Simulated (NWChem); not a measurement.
System: cyclopentadiene (C$_{5}$H$_{6}$); SMILES C1=CCC=C1

```xyz
11

C      0.7352     0.0000    -0.9915
C      1.1815     0.0000     0.2817
C      0.0000     0.0000     1.2178
C     -1.1815     0.0000     0.2817
C     -0.7352     0.0000    -0.9915
H      1.3476     0.0000    -1.8875
H      2.2144     0.0000     0.6108
H      0.0000     0.8785     1.8815
H      0.0000    -0.8785     1.8815
H     -2.2144     0.0000     0.6108
H     -1.3476     0.0000    -1.8875
```
Atoms are numbered in this order, from 1.

Program: NWChem. Medium grid unless said otherwise, to which SCAN and Minnesota functionals are sensitive. Coordinates come from a B3LYP/6-31G* (spherical d) optimisation. Hybrids' shares of exact exchange are those that their runs print; pure functionals count as 0. The functionals differ in more than this share.

```
row               share of exact exchange  orbital gap (eV)
----------------  -----------------------  ----------------
PBE/def2-TZVP                        0.00              3.86
TPSSh/def2-TZVP                      0.10          withheld
B3LYP/def2-TZVP                      0.20              5.38
PW6B95/def2-TZVP                     0.28              5.97
M06-2X/def2-TZVP                     0.54              7.84
```

### Question
Fit a straight line of the last column on the one before it, predict the withheld value, and compare with the run.

### Answer

1. Means of the 4 shown rows: x = 0.255, y = 5.763. Slope Σ(x − x̄)(y − ȳ)/Σ(x − x̄)² = 1.103/0.1499 = 7.361; intercept 3.885.
2. The shown rows scatter about the line by 0.023 (root mean square); the largest residual is -0.02, at PBE/def2-TZVP.
3. At x = 0.10 (TPSSh/def2-TZVP; inside the shown range) the line gives 4.62.
4. The run gives 4.76, +0.14 from the line, 6.1 times the scatter.
